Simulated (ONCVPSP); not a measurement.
# Probing ONCVPSP with odd inputs (Ar, ONCV)

A potential is built and tested first. Its input is then changed in one place at a time, on purpose and often against sense, to learn how the program reacts.

The numbers are computed with ONCVPSP 4.0.1 (LDA (Perdew-Wang 92), scalar-relativistic, spin-unpolarised reference atom).

7 further runs of the same task are left out: 6 that didn't finish, 1 set aside as unsound or not needed.

### Step 1. The design

Typed settings, in words:

```
element                 : argon (Ar, Z = 18)
type                    : optimised norm-conserving Vanderbilt (ONCV)
frozen core             : [He]
valence charge          : 16
reference configuration : 2s2 2p6 3s2 3p5.5 (charge +0.5)
partial waves           : 2s+3s: rc 0.60 bohr, ncon 5, nbas 9, qcut 23.1 1/bohr, 3 projectors, debl 3.2 Ha; 2p+3p: rc 0.70 bohr, ncon 4, nbas 8, qcut 18.1 1/bohr, 2 projectors; d scattering state at 0.44 Ha: rc 0.75 bohr, ncon 5, nbas 8, qcut 11.6 1/bohr, 3 projectors, debl 3.5 Ha
local potential         : polynomial inside 0.45 bohr (lpopt 5, dvloc0 0 Ha)
core correction         : polynomial model core, fcfact 0.55
```

An earlier all-electron run gives the scale for the radii.

All-electron outer shells of the reference configuration (LDA (PZ), scalar-relativistic, ld1.x):

```csv
shell,level (eV),outermost node (bohr),outermost maximum (bohr)
1s,-3117.12,–,0.06
2s,-302.61,0.12,0.34
2p,-236.53,–,0.28
3s,-30.24,0.52,1.17
3p,-16.09,0.49,1.28
```

### Step 2. The input that generates

File Ar.dat:

```
# ATOM AND REFERENCE CONFIGURATION
# atsym  z   nc   nv     iexc    psfile
  Ar 18.00    1    4  -001012      upf
#
#   n    l    f
    1    0    2.00
    2    0    2.00
    2    1    6.00
    3    0    2.00
    3    1    5.50
#
# PSEUDOPOTENTIAL AND OPTIMIZATION
# lmax
    2
#
#   l,   rc,      ep,       ncon, nbas, qcut
    0    0.60    0.00    5    9   23.10
    1    0.70    0.00    4    8   18.10
    2    0.75    0.44    5    8   11.60
#
# LOCAL POTENTIAL
# lloc, lpopt,  rc(5),   dvloc0
    4    5    0.45    0.00
#
# VANDERBILT-KLEINMAN-BYLANDER PROJECTORs
# l, nproj, debl
    0    3    3.20
    1    2    3.20
    2    3    3.50
#
# MODEL CORE CHARGE
# icmod, fcfact, rcfact
    1    0.55    0.00
#
# LOG DERIVATIVE ANALYSIS
# epsh1, epsh2, depsh
  -12.00    5.00    0.04
#
# OUTPUT GRID
# rlmax, drl
    6.00    0.01
#
# TEST CONFIGURATIONS
# ncnf
    4
# nvcnf
#   n    l    f
    4
    2    0    2.00
    2    1    6.00
    3    0    2.00
    3    1    6.00
#
    4
    2    0    2.00
    2    1    6.00
    3    0    2.00
    3    1    5.00
#
    4
    2    0    2.00
    2    1    6.00
    3    0    2.00
    3    1    4.00
#
    4
    2    0    2.00
    2    1    5.00
    3    0    2.00
    3    1    6.00
#
```

The run is started by

```console
oncvpsp.x < Ar.dat > Ar.out
```

The output, Ar.out (without the consistency checks and plot data):

```text
ONCVPSP  (Optimized Norm-Conservinng Vanderbilt PSeudopotential)
scalar-relativistic version 4.0.1

#   n    l    f        energy (Ha)
    1    0    2.00    -1.1455119E+02
    2    0    2.00    -1.1120228E+01
    2    1    6.00    -8.6920035E+00
    3    0    2.00    -1.1114279E+00
    3    1    5.50    -5.9130463E-01

Reference configufation results
  iterations    19
  all-electron total energy (Ha)   -5.27566635D+02

Begin loop to  construct optimized pseudo wave functions
and semi-local pseudopoentials for all angular momenta

   Wellstate for l =  0  n =  4
     eigenvalue =   2.0886
     asymptotic potential =   2.5886
     half-point radius =  1.7041

Calculating optimized projector #   1

 for l=   0

    Fraction of norm inside rc  0.860468
    Optimizing pswf for qcut=  23.09 a_B^-1,  ecut= 266.67 Ha
    Residual kinetic energy error=  3.46D-06 Ha

    Energy error per electron        Cutoff
         Ha          eV             Ha
         0.01000     0.27211      150.98
         0.00100     0.02721      193.86
         0.00010     0.00272      225.45
         0.00001     0.00027      251.61

Calculating optimized projector #   2

 for l=   0

    Fraction of norm inside rc  0.050469
    Optimizing pswf for qcut=  23.09 a_B^-1,  ecut= 266.67 Ha
    Residual kinetic energy error=  1.31D-06 Ha

    Energy error per electron        Cutoff
         Ha          eV             Ha
         0.01000     0.27211      114.33
         0.00100     0.02721      169.68
         0.00010     0.00272      210.56
         0.00001     0.00027      241.78

Calculating optimized projector #   3

 for l=   0

    Fraction of norm inside rc  0.019160
    Optimizing pswf for qcut=  23.09 a_B^-1,  ecut= 266.67 Ha
    Residual kinetic energy error=  7.75D-07 Ha

    Energy error per electron        Cutoff
         Ha          eV             Ha
         0.01000     0.27211       90.15
         0.00100     0.02721      155.12
         0.00010     0.00272      200.90
         0.00001     0.00027      235.66

Calculating optimized projector #   1

 for l=   1

    Fraction of norm inside rc  0.940636
    Optimizing pswf for qcut=  18.10 a_B^-1,  ecut= 163.81 Ha
    Residual kinetic energy error=  1.97D-04 Ha

    Energy error per electron        Cutoff
         Ha          eV             Ha
         0.01000     0.27211      129.62
         0.00100     0.02721      149.28
         0.00010     0.00272      214.40
         0.00001     0.00027      440.86

Calculating optimized projector #   2

 for l=   1

    Fraction of norm inside rc  0.051378
    Optimizing pswf for qcut=  18.10 a_B^-1,  ecut= 163.81 Ha
    Residual kinetic energy error=  1.61D-04 Ha

    Energy error per electron        Cutoff
         Ha          eV             Ha
         0.01000     0.27211      118.18
         0.00100     0.02721      144.84
         0.00010     0.00272      171.27
         0.00001     0.00027      474.63

   Wellstate for l =  2  n =  3
     eigenvalue =   0.4400
     asymptotic potential =   0.9400
     half-point radius =  1.9924

   Wellstate for l =  2  n =  5
     eigenvalue =   3.9400
     asymptotic potential =   4.4400
     half-point radius =  2.5908

   Wellstate for l =  2  n =  5
     eigenvalue =   7.4400
     asymptotic potential =   7.9400
     half-point radius =  1.8544

Calculating optimized projector #   1

 for l=   2

    Fraction of norm inside rc  0.082302
    Optimizing pswf for qcut=  11.60 a_B^-1,  ecut=  67.23 Ha
    Residual kinetic energy error=  3.60D-03 Ha

    Energy error per electron        Cutoff
         Ha          eV             Ha
         0.01000     0.27211       53.71
         0.00100     0.02721      118.54
         0.00010     0.00272      335.77
         0.00001     0.00027      397.45

Calculating optimized projector #   2

 for l=   2

    Fraction of norm inside rc  0.057627
    Optimizing pswf for qcut=  11.60 a_B^-1,  ecut=  67.23 Ha
    Residual kinetic energy error=  5.14D-03 Ha

    Energy error per electron        Cutoff
         Ha          eV             Ha
         0.01000     0.27211       58.91
         0.00100     0.02721       86.43
         0.00010     0.00272      197.28
         0.00001     0.00027      486.04

Calculating optimized projector #   3

 for l=   2

    Fraction of norm inside rc  0.069645
    Optimizing pswf for qcut=  11.60 a_B^-1,  ecut=  67.23 Ha
    Residual kinetic energy error=  1.48D-02 Ha

    Energy error per electron        Cutoff
         Ha          eV             Ha
         0.01000     0.27211       72.25
         0.00100     0.02721      101.46
         0.00010     0.00272      460.62
         0.00001     0.00027      548.46

Construct Vanderbilt / Kleinmman-Bylander projectors

B matrix Hermiticity error, ll=   0
   1   2    2.5419E-03
   1   3   -2.1349E-03
   2   3    1.9493E-04

  Orthonormal projector coefficients  7.5274E+01  1.8891E+01  2.8557E+00

B matrix Hermiticity error, ll=   1
   1   2    1.5071E-03

  Orthonormal projector coefficients -1.7355E+01 -6.9384E+00

B matrix Hermiticity error, ll=   2
   1   2   -1.3288E-04
   1   3   -3.4327E-04
   2   3   -1.7374E-04

  Orthonormal projector coefficients -2.8289E+02 -1.7931E+01 -9.7911E+00

Model core correction analysis
  based on d2Exc/dn_idn_j

d2excae - all-electron derivatives

   -1.063373D-01   -9.857157D-02   -6.901585D-03   -4.453547D-03
   -9.857243D-02   -1.109717D-01   -7.014727D-03   -5.960472D-03
   -6.901961D-03   -7.015109D-03   -7.034051D-04   -5.012895D-04
   -4.453771D-03   -5.960777D-03   -5.012899D-04   -4.799469D-04

d2excps - pseudofunction derivatives with no core correction

   -1.047114D-01   -1.066991D-01   -7.302980D-03   -5.652189D-03
   -1.066989D-01   -1.121421D-01   -7.459551D-03   -5.941433D-03
   -7.303429D-03   -7.459979D-03   -7.788464D-04   -6.038156D-04
   -5.652498D-03   -5.941778D-03   -6.038160D-04   -4.871410D-04

rms 2nd derivative error    2.955171E-03

Polynomial model core charge

d2excps - pseudofunction derivatives with core correction

   -9.884512D-02   -1.027067D-01   -6.579807D-03   -5.269528D-03
   -1.027062D-01   -1.088786D-01   -6.978768D-03   -5.636680D-03
   -6.580103D-03   -6.979140D-03   -6.892724D-04   -5.573598D-04
   -5.269769D-03   -5.636983D-03   -5.573602D-04   -4.583258D-04

rms 2nd derivative error    2.455335E-03

Pseudoatom total energy -210.622540

Diagnostic tests using Vanderbilt-Kleinman-Bylander pseudopotentials
  1 or more projectors used as specified by nproj input data

   l    rcore       rmatch      e in        delta e   norm test  slope test

   0   0.6021814   0.6204649 -11.1202278   0.0000778   1.0003313   1.0003760
   0   0.6021814   0.6204649  -1.1114279   0.0001495   1.0003066   1.0001950
   0   0.6021814   0.6204649   2.0885721   0.0014681   1.0009068   1.0009068

   1   0.7035174   0.7248777  -8.6920035  -0.0000479   1.0003294   1.0003504
   1   0.7035174   0.7248777  -0.5913046   0.0000832   1.0001600   1.0001432

   2   0.7513678   0.7741810   0.4400000   0.0001644   1.0002267   1.0002267
   2   0.7513678   0.7741810   3.9400000   0.0001869   1.0003367   1.0003367
   2   0.7513678   0.7741810   7.4400000   0.0000492   1.0005077   1.0005077

 Testing for bound ghosts
   n   l    E NL Schr. Eq   E Basis Diag.   E Cutoff

   1   0      -11.120150      -11.119922   1235.28
   2   0       -1.111278       -0.283850   1235.28

   2   1       -8.692051       -8.692009    613.81
   3   1       -0.591221       -0.080369    613.81

       2                      -14.363367    780.73  WARNING - GHOST(-)

 Testing for highly-localized positive-energy ghosts
       l    <radius>/rc     E Basis Diag.   E Cutoff

Test configuration 0

   n   l     f        eae           eps        diff
   1   0  2.0000 -114.55118987
   2   0  2.0000  -11.12022780  -11.12015002    7.78D-05
   2   1  6.0000   -8.69200348   -8.69205141   -4.79D-05
   3   0  2.0000   -1.11142788   -1.11127837    1.50D-04
   3   1  5.5000   -0.59130463   -0.59122144    8.32D-05

    Total energies and differences
      AE_ref= -5.27566635D+02  AE_tst= -5.27566635D+02  dif=  0.00D+00
      PS_ref= -2.10622540D+02  PS_tst= -2.10622540D+02  dif=  5.68D-13
      PSP excitation error= -5.68D-13

Test configuration 1

   n   l     f        eae           eps        diff
   1   0  2.0000 -114.30306479
   2   0  2.0000  -10.87660720  -10.87664681   -3.96D-05
   2   1  6.0000   -8.44779896   -8.44841296   -6.14D-04
   3   0  2.0000   -0.89165371   -0.89150298    1.51D-04
   3   1  6.0000   -0.38162650   -0.38156750    5.90D-05

    Total energies and differences
      AE_ref= -5.27566635D+02  AE_tst= -5.27809172D+02  dif= -2.43D-01
      PS_ref= -2.10622540D+02  PS_tst= -2.10865068D+02  dif= -2.43D-01
      PSP excitation error= -8.31D-06

Test configuration 2

   n   l     f        eae           eps        diff
   1   0  2.0000 -114.82377200
   2   0  2.0000  -11.38603403  -11.38581340    2.21D-04
   2   1  6.0000   -8.95866640   -8.95792324    7.43D-04
   3   0  2.0000   -1.34628500   -1.34613754    1.47D-04
   3   1  5.0000   -0.81600741   -0.81588643    1.21D-04

    Total energies and differences
      AE_ref= -5.27566635D+02  AE_tst= -5.27215430D+02  dif=  3.51D-01
      PS_ref= -2.10622540D+02  PS_tst= -2.10271350D+02  dif=  3.51D-01
      PSP excitation error=  1.51D-05

Test configuration 3

   n   l     f        eae           eps        diff
   1   0  2.0000 -115.43630085
   2   0  2.0000  -11.97738553  -11.97678588    6.00D-04
   2   1  6.0000   -9.55263993   -9.54956212    3.08D-03
   3   0  2.0000   -1.85450906   -1.85435518    1.54D-04
   3   1  4.0000   -1.30436529   -1.30410296    2.62D-04

    Total energies and differences
      AE_ref= -5.27566635D+02  AE_tst= -5.26159407D+02  dif=  1.41D+00
      PS_ref= -2.10622540D+02  PS_tst= -2.09215413D+02  dif=  1.41D+00
      PSP excitation error=  1.01D-04

Test configuration 4

   n   l     f        eae           eps        diff
   1   0  2.0000 -116.35261121
   2   0  2.0000  -12.27508389  -12.25780594    1.73D-02
   2   1  5.0000   -9.94083643   -9.85973339    8.11D-02
   3   0  2.0000   -1.45787242   -1.45933011   -1.46D-03
   3   1  6.0000   -0.90733109   -0.90518384    2.15D-03

    Total energies and differences
      AE_ref= -5.27566635D+02  AE_tst= -5.18630219D+02  dif=  8.94D+00
      PS_ref= -2.10622540D+02  PS_tst= -2.01722328D+02  dif=  8.90D+00
      PSP excitation error=  3.62D-02
```

It took 4.3 s on 1 thread, shared host.

All-electron and pseudo partial waves u(r) = r·R(r), from the program's wave files:

| r (bohr) | 2s AE | 2s PS | 2p AE | 2p PS |
| --- | --- | --- | --- | --- |
| 0.038 | -0.7553 | 0.2049 | 0.1932 | 0.0633 |
| 0.075 | -0.5652 | 0.4117 | 0.5442 | 0.2353 |
| 0.113 | -0.0557 | 0.6344 | 0.9039 | 0.4970 |
| 0.150 | 0.4718 | 0.8568 | 1.1872 | 0.7971 |
| 0.188 | 0.9287 | 1.0789 | 1.3932 | 1.1059 |
| 0.225 | 1.2551 | 1.2721 | 1.5131 | 1.3672 |
| 0.263 | 1.4726 | 1.4304 | 1.5673 | 1.5650 |
| 0.300 | 1.5852 | 1.5332 | 1.5668 | 1.6734 |
| 0.338 | 1.6214 | 1.5817 | 1.5262 | 1.6987 |
| 0.375 | 1.5982 | 1.5750 | 1.4587 | 1.6498 |
| 0.413 | 1.5329 | 1.5226 | 1.3711 | 1.5451 |
| 0.450 | 1.4430 | 1.4395 | 1.2752 | 1.4116 |
| 0.488 | 1.3342 | 1.3332 | 1.1715 | 1.2626 |
| 0.525 | 1.2208 | 1.2204 | 1.0699 | 1.1216 |
| 0.563 | 1.1027 | 1.1023 | 0.9677 | 0.9906 |
| 0.600 | 0.9902 | 0.9899 | 0.8724 | 0.8797 |
| 0.638 | 0.8802 | 0.8799 | 0.7803 | 0.7813 |
| 0.675 | 0.7800 | 0.7798 | 0.6969 | 0.6967 |
| 0.713 | 0.6854 | 0.6852 | 0.6181 | 0.6179 |
| 0.750 | 0.6017 | 0.6015 | 0.5482 | 0.5480 |
| 0.788 | 0.5242 | 0.5240 | 0.4832 | 0.4830 |
| 0.825 | 0.4567 | 0.4565 | 0.4262 | 0.4260 |
| 0.863 | 0.3952 | 0.3951 | 0.3737 | 0.3736 |
| 0.900 | 0.3425 | 0.3424 | 0.3283 | 0.3282 |
| 0.938 | 0.2948 | 0.2947 | 0.2867 | 0.2866 |
| 0.975 | 0.2544 | 0.2543 | 0.2510 | 0.2509 |

Densities times 4π (e/bohr³); a dash where the program caps the true core:

| r (bohr) | pseudo valence | true core | model core |
| --- | --- | --- | --- |
| 0.038 | 83.84 | – | 1916 |
| 0.113 | 198 | 813.2 | 711.7 |
| 0.188 | 298.5 | 61.49 | 61.49 |
| 0.263 | 291.6 | 4.854 | 4.854 |
| 0.338 | 205 | 0.3926 | 0.3926 |
| 0.413 | 113.7 | 0.03313 | 0.03313 |
| 0.488 | 55.24 | 0.002811 | 0.002811 |
| 0.563 | 26.83 | 0.0002421 | 0.0002421 |
| 0.638 | 14.68 | 2.135e-05 | 2.135e-05 |
| 0.713 | 9.509 | 1.905e-06 | 1.905e-06 |
| 0.788 | 7.239 | 1.683e-07 | 1.683e-07 |
| 0.863 | 6.18 | 0 | 0 |
| 0.938 | 5.57 | 0 | 0 |

### Step 3. Transferability, from the output's test configurations

The tests as a table, with energies relative to 2s2 2p6 3s2 3p5.5.

```csv
valence configuration,charge,ΔE all-electron (eV),error AE − PS (meV)
2s2 2p6 3s2 3p6,0,-6.600,-0.2
2s2 2p6 3s2 3p5,+1,9.557,+0.4
2s2 2p6 3s2 3p4,+2,38.293,+2.7
2s2 2p5 3s2 3p6,+1,243.172,+985
```

[end of part 1 of 2]
